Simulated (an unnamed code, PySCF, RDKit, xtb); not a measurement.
# B2O2: from the formula to a structure

Given the formula B2O2 and nothing else, which arrangement of the atoms is the most stable in the gas at 298.15 K, and what are its properties?

Plan: many cheap relaxations first (GFN2-xTB), then density-functional screening, relaxation at PBE0-D3(BJ)/pcseg-1, vibrations and a final energy. The numbers are computed, not measured.

4 further runs of the same task are left out: 4 set aside as unsound or not needed.

## (1) Drawing up candidates

All bonding patterns within simple valence rules are listed by program: one Lewis structure each, at most two rings and one unusual centre or charged pair. O–O, O–halogen and N–halogen bonds and N–N–N chains are not drawn. That gives 5 candidates.

```
label         SMILES     spin
 c413        [B]OB=O  triplet
 c420       O1B2OB12  singlet
 c511         O=BB=O  singlet
 c557  O=[b-]1[b+]o1  singlet
 c872        [B]OB=O  singlet
```

Candidates are built by distance geometry, with a force field where one applies, in up to four conformers (letters a to d). 16 starts with atoms placed at random are added, to find patterns that the rules miss.

## (2) First filter: tight binding

All 21 starts are relaxed the same way. One of them, c968 (atoms placed at random), in full:

File start.xyz:

```xyz
4
c968
B     -1.191710    -0.360430     0.278860
B      1.272360    -0.678440    -0.974550
O      0.195760    -1.287660     0.149250
O      1.281920    -0.133810     1.060460
```

Launch:

```console
$ xtb start.xyz --gfn 2 --opt
```

The log of the run, shortened:

```text
* xtb version 6.7.1
[...]
          :  # basis functions                  16          :
[...]
          :  # electrons                        18          :
[...]
          :  Hamiltonian                  GFN2-xTB          :
[...]
          :  net charge                          0          :
          :  unpaired electrons                  0          :
[...]
   *** convergence criteria satisfied after 27 iterations ***
[...]
   *** GEOMETRY OPTIMIZATION CONVERGED AFTER 26 ITERATIONS ***
[...]
   *** convergence criteria satisfied after 3 iterations ***
[...]
         ::                     SUMMARY                     ::
         :::::::::::::::::::::::::::::::::::::::::::::::::::::
         :: total energy             -10.648436541448 Eh    ::
         :: gradient norm              0.000657715434 Eh/a0 ::
         :: HOMO-LUMO gap              2.959175340798 eV    ::
         ::.................................................::
         :: SCC energy               -10.760264961229 Eh    ::
         :: -> isotropic ES            0.063081812653 Eh    ::
         :: -> anisotropic ES         -0.002128202314 Eh    ::
         :: -> anisotropic XC         -0.010516881966 Eh    ::
         :: -> dispersion             -0.001604404034 Eh    ::
         :: repulsion energy           0.111828419782 Eh    ::
         :: add. restraining           0.000000000000 Eh    ::
         :: total charge              -0.000000000000 e     ::
         :::::::::::::::::::::::::::::::::::::::::::::::::::::
[...]
         9        2.0000           -0.3363479              -9.1525 (HOMO)
        10                         -0.2276002              -6.1933 (LUMO)
[...]
     #   Z          covCN         q      C6AA      α(0)
     1   5 B        0.795     0.132    60.912    16.422
     2   5 B        1.583     0.500    31.735    11.872
     3   8 O        1.577    -0.236    17.965     5.719
     4   8 O        0.789    -0.397    21.650     6.237
[...]
     #   Z sym  total        # sym  WBO       # sym  WBO       # sym  WBO
 ---------------------------------------------------------------------------
     1   5 B    1.529 --     3 O    1.400
     2   5 B    3.404 --     4 O    2.155     3 O    1.192
     3   8 O    2.670 --     1 B    1.400     2 B    1.192
     4   8 O    2.305 --     2 B    2.155
 ---------------------------------------------------------------------------
[...]
molecular dipole:
                 x           y           z       tot (Debye)
 q only:       -0.932      -0.146      -0.129
   full:        0.011      -0.017      -0.022       0.077
molecular quadrupole (traceless):
[...]
          | TOTAL ENERGY              -10.648436541448 Eh   |
          | GRADIENT NORM               0.000657715434 Eh/α |
          | HOMO-LUMO GAP               2.959175340798 eV   |
           -------------------------------------------------
[...]
```

## (3) The minima found

21 of the 21 relaxations converged; 13 ended on a minimum already found. 8 distinct structures remain:

```
label             start          SMILES after     spin  energy (kcal/mol)
 c892  random and drawn                O=BB=O  singlet                0.0
 c879            random                O=BB=O  singlet                0.5
 c589            random                O=BB=O  singlet                1.0
 c871  random and drawn               [B]OB=O  singlet               29.3
 c442            random              O1B2OB12  singlet               71.6
c413a             drawn               [B]OB=O  triplet              104.4
c420a             drawn  [B]12[B]3[O]1[O]23 ‡  singlet              201.3
 c744            random      [B][B]1[O][O]1 ‡  singlet              203.8
```

‡ marks the bonded skeleton alone, with all bonds drawn single: no Lewis structure was assigned that passes a check against the bond lengths.

GFN2-xTB has no spin polarisation, so it can't rank spin states and is rough for open shells.

## (4) Single points on the low minima

A choice of the minima (the low ones first, few conformers of a pattern, up to a cap) and the lowest that fell apart get a single point at r2SCAN-D4/def2-SVP on the tight-binding geometry, and one at HF/STO-3G for comparison. The lowest singlets are also tried as triplets at the same geometry (label ending in t). Within 25 kcal/mol but not screened, among others: c589. The first, c892:

File input.yaml:

```yaml
crystal:
  periodic: [false, false, false]
  atoms:
    - symbol: B
      position_ang: [-0.797788, -0.836867, -0.920839]
    - symbol: B
      position_ang: [-0.052308, 0.337704, -0.093164]
    - symbol: O
      position_ang: [-1.280370, -1.671617, -1.614465]
    - symbol: O
      position_ang: [0.508166, 1.188041, 0.518199]
basis:
  gaussian: {orbitals: def2-SVP}
hamiltonian: {xc: {name: r2SCAN}, dispersion: d4}
scf: {lower_state_search: "off"}
```

Launch:

```console
$ dft run input.yaml --threads 1 --pin off --max-ram 2610MiB --events-out events.jsonl --progress --plain --runs-dir runs
```

The log of the run, shortened:

```text
Warning: RAYON_NUM_THREADS=1 ignored (pool sized by the plan → 1); use --threads N
Functional definition: r2SCAN
  name "r2SCAN"
[...]
594 factors; their error is unknown
[...]
mean field -5441.54981968 eV, -199.9732674585 hartree, gradient 1.4e-6 eV, S^2 0.000000; 0 other end points of the search recorded, 0 dependent functions left out
reference -5441.54982758 eV, -199.9732677486 hartree; 13, 13 occupied and 43, 43 virtual orbitals, 594 factors
Total energy: -5441.56379476 eV, -199.9737810331 hartree
Checks for a lower state left out: stability, starts, cluster_reference, orbital_swaps, neighbouring_geometries, increment
```

Wall time 2.2 s (1 thread of AMD EPYC (Zen 3), shared host).

Relative energies in kcal/mol, each column from its lowest structure that stays in one piece:

```
label    SMILES     spin  GFN2-xTB  HF/STO-3G  r2SCAN-D4/def2-SVP
 c892    O=BB=O  singlet       0.0        0.0                 0.0
 c879    O=BB=O  singlet       0.5        0.9                 0.7
 c871   [B]OB=O  singlet      29.3       42.5                36.2
 c442  O1B2OB12  singlet      71.6      112.2                59.8
c871t   [B]OB=O  triplet         –          –                98.0
c892t    O=BB=O  triplet         –          –               135.6
```

## (5) Relaxing the best candidates

3 candidates are relaxed at PBE0-D3(BJ)/pcseg-1 (chosen among the lowest in one piece). The first, c892:

File input.yaml:

```yaml
crystal:
  periodic: [false, false, false]
  atoms:
    - {symbol: B, position_ang: [-0.797788, -0.836867, -0.920839]}
    - {symbol: B, position_ang: [-0.052308, 0.337704, -0.093164]}
    - {symbol: O, position_ang: [-1.280370, -1.671617, -1.614465]}
    - {symbol: O, position_ang: [0.508166, 1.188041, 0.518199]}
basis:
  gaussian: {orbitals: pcseg-1.json}
hamiltonian: {xc: {name: PBE0}, dispersion: d3bj}
scf: {lower_state_search: "off"}
relax: {f_tol: 0.003}
```

The basis set pcseg-1 is read from a file made from the Basis Set Exchange's data (not shown).

Launch:

```console
$ dft run input.yaml --threads 1 --pin off --max-ram 2610MiB --events-out events.jsonl --progress --plain --runs-dir runs
```

The log of the run, shortened:

```text
Warning: RAYON_NUM_THREADS=1 ignored (pool sized by the plan → 1); use --threads N
[...]
Functional definition: PBE0
  name "PBE0"
[...]
604 factors; integrals over basis functions are off by at most 2.7e-4 eV
[...]
mean field -5441.31174502 eV, -199.9645183759 hartree, gradient 4.1e-7 eV, S^2 0.000000; 0 other end points of the search recorded, 0 dependent functions left out
[...]
reference -5441.31176878 eV, -199.9645192491 hartree; 13, 13 occupied and 43, 43 virtual orbitals, 604 factors
relax step   1: F+E_penalty+E_count = -5441.36227980 eV  Δ(F+E_penalty+E_count) = +0.000e0 eV  max|allowed force component| = 8.104e-1 eV/Å  Δτ_max = 0.0000 Å  (13 SCF iters, accepted)
[...]
relax step   3: F+E_penalty+E_count = -5441.38740076 eV  Δ(F+E_penalty+E_count) = -3.358e-3 eV  max|allowed force component| = 1.284e-1 eV/Å  Δτ_max = 0.0141 Å  (18 SCF iters, accepted)
[...]
relax step   4: F+E_penalty+E_count = -5441.38926246 eV  Δ(F+E_penalty+E_count) = -1.862e-3 eV  max|allowed force component| = 2.642e-3 eV/Å  Δτ_max = 0.0222 Å  (18 SCF iters, accepted)
Total energy: -5441.38928639 eV, -199.9673679688 hartree
Atom 0 at    -0.775724    -0.835488    -0.963302 Å, force    -0.000050    -0.001486    -0.001766 eV/Å
Atom 1 at    -0.036519     0.343926    -0.090653 Å, force     0.002642     0.002264    -0.000521 eV/Å
Atom 2 at    -1.314170    -1.696063    -1.601151 Å, force    -0.001124    -0.000226     0.000953 eV/Å
Atom 3 at     0.504112     1.204885     0.544836 Å, force    -0.001468    -0.000553     0.001334 eV/Å
Dipole moment:    -0.000960    -0.000170     0.001035 e Å
Checks for a lower state left out: stability, starts, cluster_reference, orbital_swaps, neighbouring_geometries, increment
```

It took 8.1 s on 1 thread of AMD EPYC (Zen 3), shared host.

Energy change by step (eV): 0.0000, -0.0218, -0.0251, -0.0270.

After the run. Bond lengths: B1–B2 1.643 Å, B1–O3 1.199 Å, B2–O4 1.199 Å. Angles: B1–B2–O4 179.9°, B2–B1–O3 179.9°.

## (6) The relaxed candidates

```
label     spin  r2SCAN-D4/def2-SVP (kcal/mol)  PBE0-D3(BJ)/pcseg-1, relaxed (kcal/mol)   time                  note
 c879  singlet                            0.7                                      0.0  9.9 s  same minimum as c892
 c892  singlet                            0.0                                      0.0  8.1 s                      
 c871  singlet                           36.2                                     33.2   12 s
```

c879: Bond lengths: B1–B2 1.643 Å, B2–O3 1.199 Å, B1–O4 1.199 Å. Angles: B1–B2–O3 180.0°, B2–B1–O4 180.0°.

c892: Bond lengths: B1–B2 1.643 Å, B1–O3 1.199 Å, B2–O4 1.199 Å. Angles: B1–B2–O4 179.9°, B2–B1–O3 179.9°.

c871: Bond lengths: B1–O3 1.204 Å, B1–O4 1.323 Å, B2–O4 1.313 Å. Angles: O3–B1–O4 180.0°, B1–O4–B2 180.0°.

## (7) Vibrations and thermal terms

The lowest few in one piece go on as finalists. Harmonic vibrations at PBE0-D3(BJ)/pcseg-1 test each finalist and give the zero-point energy and the thermal terms. The first, c892:

File input.yaml:

```yaml
crystal:
  periodic: [false, false, false]
  atoms:
    - symbol: B
      position_ang: [0.000000, 0.000000, -0.821425]
    - symbol: B
      position_ang: [0.000000, 0.000000, 0.821425]
    - symbol: O
      position_ang: [0.000000, 0.000000, -2.020328]
    - symbol: O
      position_ang: [0.000000, 0.000000, 2.020328]
basis:
  gaussian:
    orbitals: pcseg-1.json
scf:
  lower_state_search: "off"
phonons: {}
hamiltonian:
  xc: pbe0
  dispersion: d3bj
```

The basis set pcseg-1 is read from a file made from the Basis Set Exchange's data (not shown).

Launch:

```console
$ dft run input.yaml --threads 1 --pin off --max-ram 2610MiB --events-out events.jsonl --progress --plain --runs-dir runs
```

The log of the run, shortened:

```text
Warning: RAYON_NUM_THREADS=1 ignored (pool sized by the plan → 1); use --threads N
Functional definition: PBE0
  name "PBE0"
[...]
604 factors; integrals over basis functions are off by at most 3.8e-4 eV
[...]
mean field -5441.33898712 eV, -199.9655195045 hartree, gradient 2.3e-6 eV, S^2 0.000000; 0 other end points of the search recorded, 0 dependent functions left out
[...]
reference -5441.33901105 eV, -199.9655203839 hartree; 13, 13 occupied and 43, 43 virtual orbitals, 604 factors
[...]
604 factors; integrals over basis functions are off by at most 3.8e-4 eV
[...]
mean field -5441.33897164 eV, -199.9655189357 hartree, gradient 1.2e-6 eV, S^2 0.000000; 0 other end points of the search recorded, 0 dependent functions left out
[...]
reference -5441.33899557 eV, -199.9655198151 hartree; 13, 13 occupied and 43, 43 virtual orbitals, 604 factors
[...]
604 factors; integrals over basis functions are off by at most 3.8e-4 eV
[...]
604 factors; integrals over basis functions are off by at most 3.9e-4 eV
[...]
mean field -5441.33870529 eV, -199.9655091475 hartree, gradient 1.4e-6 eV, S^2 0.000000; 0 other end points of the search recorded, 0 dependent functions left out
[...]
reference -5441.33872921 eV, -199.9655100267 hartree; 13, 13 occupied and 43, 43 virtual orbitals, 604 factors
Total energy: -5441.38928929 eV, -199.9673680751 hartree
Atom 0 at     0.000000     0.000000    -0.821425 Å, force     0.000000    -0.000000    -0.002168 eV/Å
Atom 1 at     0.000000     0.000000     0.821425 Å, force    -0.000000     0.000000     0.002168 eV/Å
Atom 2 at     0.000000     0.000000    -2.020328 Å, force    -0.000000     0.000000    -0.000037 eV/Å
Atom 3 at     0.000000     0.000000     2.020328 Å, force    -0.000000    -0.000000     0.000037 eV/Å
Dipole moment:    -0.000000     0.000000    -0.000000 e Å
Vibrations: 213.63 213.63 496.76 496.76 622.24 1992.28 2174.69 cm⁻¹, zero-point energy 0.384970 eV
Checks for a lower state left out: stability, starts, cluster_reference, orbital_swaps, neighbouring_geometries, increment
```

Run time: 23 s. Hardware: 1 thread of AMD EPYC (Zen 3), shared host.

## (8) Zero-point energy and free-energy terms

At 298.15 K and 1 atm, ideal gas, rigid rotor and harmonic oscillator:

```
label   SMILES     spin  point group  lowest mode (cm⁻¹)  zero-point (kcal/mol)  G − E (kcal/mol)
 c892   O=BB=O  singlet          D∞h                 214                    8.9              -5.6
 c871  [B]OB=O  singlet          C∞v                  94                    8.1              -7.3
```

## (9) The final energy

Each finalist gets a single point at CCSD(T)/def2-TZVPP.

c892, CCSD(T)/def2-TZVPP:

File input.yaml:

```yaml
basis:
  gaussian:
    orbitals: def2-TZVPP
crystal:
  periodic: [false, false, false]
  atoms:
    - symbol: B
      position_ang: [0.000000, 0.000000, -0.821425]
    - symbol: B
      position_ang: [0.000000, 0.000000, 0.821425]
    - symbol: O
      position_ang: [0.000000, 0.000000, -2.020328]
    - symbol: O
      position_ang: [0.000000, 0.000000, 2.020328]
correlation:
  method: ccsd_t
  frozen_orbitals: {B: 1, O: 1}
```

Launch:

```console
$ dft run input.yaml --threads 1 --pin off --max-ram 2610MiB --events-out events.jsonl --progress --plain --runs-dir runs
```

The log of the run, shortened:

```text
Warning: RAYON_NUM_THREADS=1 ignored (pool sized by the plan → 1); use --threads N
Functional definition: HF
  name "HF"
[...]
816 factors; integrals over basis functions are off by at most 1.2e-3 eV
[...]
mean field -5422.21953415 eV, -199.2628925676 hartree, gradient 1.5e-6 eV, S^2 0.000000; 0 other end points of the search recorded, 0 dependent functions left out
4 core orbitals not correlated: weight in the atoms' cores, before any rotation towards them, 1.000 or more for the frozen orbitals, at most 0.000 for the correlated occupied ones
reference -5422.21953415 eV, -199.2628925676 hartree; 9, 9 occupied and 111, 111 virtual orbitals, 816 factors
second order -17.38884650 eV of doubles, -0.00000000 eV of singles
cycle   1  -16.56875161 eV  change    8.2e-1 eV  update   1.4e-1
[...]
cycle  10  -17.28719455 eV  change    9.6e-6 eV  update   7.1e-6
perturbative correction -0.84323380 eV, -0.0309882707 hartree
Total energy: -5440.34996251 eV, -199.9291735205 hartree
```

Run time: 17 s. Hardware: 1 thread of AMD EPYC (Zen 3), shared host; peak memory 0.47 GiB.

## (10) c871 at CCSD(T)/def2-TZVPP

File input.yaml:

```yaml
crystal:
  periodic: [false, false, false]
  atoms:
    - {symbol: B, position_ang: [0.000000, 0.000000, -0.688946]}
    - {symbol: B, position_ang: [0.000000, 0.000000, 1.947438]}
    - {symbol: O, position_ang: [0.000000, 0.000000, -1.892960]}
    - {symbol: O, position_ang: [0.000000, 0.000000, 0.634469]}
basis:
  gaussian:
    orbitals: def2-TZVPP
correlation:
  method: ccsd_t
  frozen_orbitals: {B: 1, O: 1}
```

Launch:

```console
$ dft run input.yaml --threads 1 --pin off --max-ram 2610MiB --events-out events.jsonl --progress --plain --runs-dir runs
```

The log of the run, shortened:

```text
Warning: RAYON_NUM_THREADS=1 ignored (pool sized by the plan → 1); use --threads N
Functional definition: HF
  name "HF"
[...]
814 factors; integrals over basis functions are off by at most 1.3e-3 eV
[...]
mean field -5421.51635837 eV, -199.2370513343 hartree, gradient 2.2e-6 eV, S^2 0.000000; 0 other end points of the search recorded, 0 dependent functions left out
4 core orbitals not correlated: weight in the atoms' cores, before any rotation towards them, 1.000 or more for the frozen orbitals, at most 0.000 for the correlated occupied ones
reference -5421.51635837 eV, -199.2370513343 hartree; 9, 9 occupied and 111, 111 virtual orbitals, 814 factors
second order -16.51358015 eV of doubles, -0.00000000 eV of singles
cycle   1  -16.17683329 eV  change    3.4e-1 eV  update   1.2e-1
[...]
cycle  11  -16.81607845 eV  change    2.1e-5 eV  update   4.9e-6
perturbative correction -0.72630888 eV, -0.0266913589 hartree
Total energy: -5439.05874569 eV, -199.8817221778 hartree
```

Run time: 22 s. Hardware: 1 thread of AMD EPYC (Zen 3), shared host; peak memory 0.49 GiB.

## (11) Free energies and the winner

Energies in kcal/mol from c892; G adds the thermal terms to the CCSD(T)/def2-TZVPP energy. The columns left of the relaxed level are at the tight-binding geometries.

```
label   SMILES     spin  GFN2-xTB  HF/STO-3G  r2SCAN-D4/def2-SVP  PBE0-D3(BJ)/pcseg-1  HF/def2-TZVPP  MP2/def2-TZVPP  CCSD(T)/def2-TZVPP     G  share at equilibrium     T1
 c892   O=BB=O  singlet       0.0        0.0                 0.0                  0.0            0.0             0.0                 0.0   0.0               100.0 %  0.022
 c871  [B]OB=O  singlet      29.3       42.5                36.2                 33.2           16.2            36.4                29.8  28.1               < 0.1 %  0.018
```

Lowest found: c892, `O=BB=O`, a singlet of point group D∞h. Bond lengths: B1–B2 1.643 Å, B1–O3 1.199 Å, B2–O4 1.199 Å. Angles: B1–B2–O4 180.0°, B2–B1–O3 180.0°.

```xyz
4

B     0.0000    0.0000   -0.8214
B     0.0000    0.0000    0.8214
O     0.0000    0.0000   -2.0203
O     0.0000    0.0000    2.0203
```

## (12) Density, orbitals and dipole (PBE0/def2-TZVPD)

File input.yaml:

```yaml
crystal:
  periodic: [false, false, false]
  atoms:
    - {symbol: B, position_ang: [0.000000, 0.000000, -0.821425]}
    - {symbol: B, position_ang: [0.000000, 0.000000, 0.821425]}
    - {symbol: O, position_ang: [0.000000, 0.000000, -2.020328]}
    - {symbol: O, position_ang: [0.000000, 0.000000, 2.020328]}
basis:
  gaussian:
    orbitals: def2-TZVPD
hamiltonian:
  xc: pbe0
output:
  forces: true
  orbitals: {seedname: orbitals}
```

Launch:

```console
$ dft run input.yaml --threads 1 --pin off --max-ram 2610MiB --events-out events.jsonl --progress --plain --runs-dir runs
```

The log of the run, shortened:

```text
Warning: RAYON_NUM_THREADS=1 ignored (pool sized by the plan → 1); use --threads N
Functional definition: PBE0
  name "PBE0"
[...]
698 factors; their error is unknown
[...]
mean field -5444.46237605 eV, -200.0803019309 hartree, gradient 1.4e-5 eV, S^2 0.000000; 0 other end points of the search recorded, 0 dependent functions left out
[...]
reference -5444.46241748 eV, -200.0803034532 hartree; 13, 13 occupied and 141, 141 virtual orbitals, 698 factors
Total energy: -5444.46241748 eV, -200.0803034532 hartree
Atom 0 at     0.000000     0.000000    -0.821425 Å, force    -0.000000    -0.000000    -0.165188 eV/Å
Atom 1 at     0.000000     0.000000     0.821425 Å, force    -0.000000    -0.000000     0.165188 eV/Å
Atom 2 at     0.000000     0.000000    -2.020328 Å, force     0.000000     0.000000     0.201944 eV/Å
Atom 3 at     0.000000     0.000000     2.020328 Å, force     0.000000     0.000000    -0.201944 eV/Å
Dipole moment:    -0.000000    -0.000000     0.000000 e Å
```

It took 11 s on 1 thread of AMD EPYC (Zen 3), shared host.

(Part 1 of 2 ends here.)
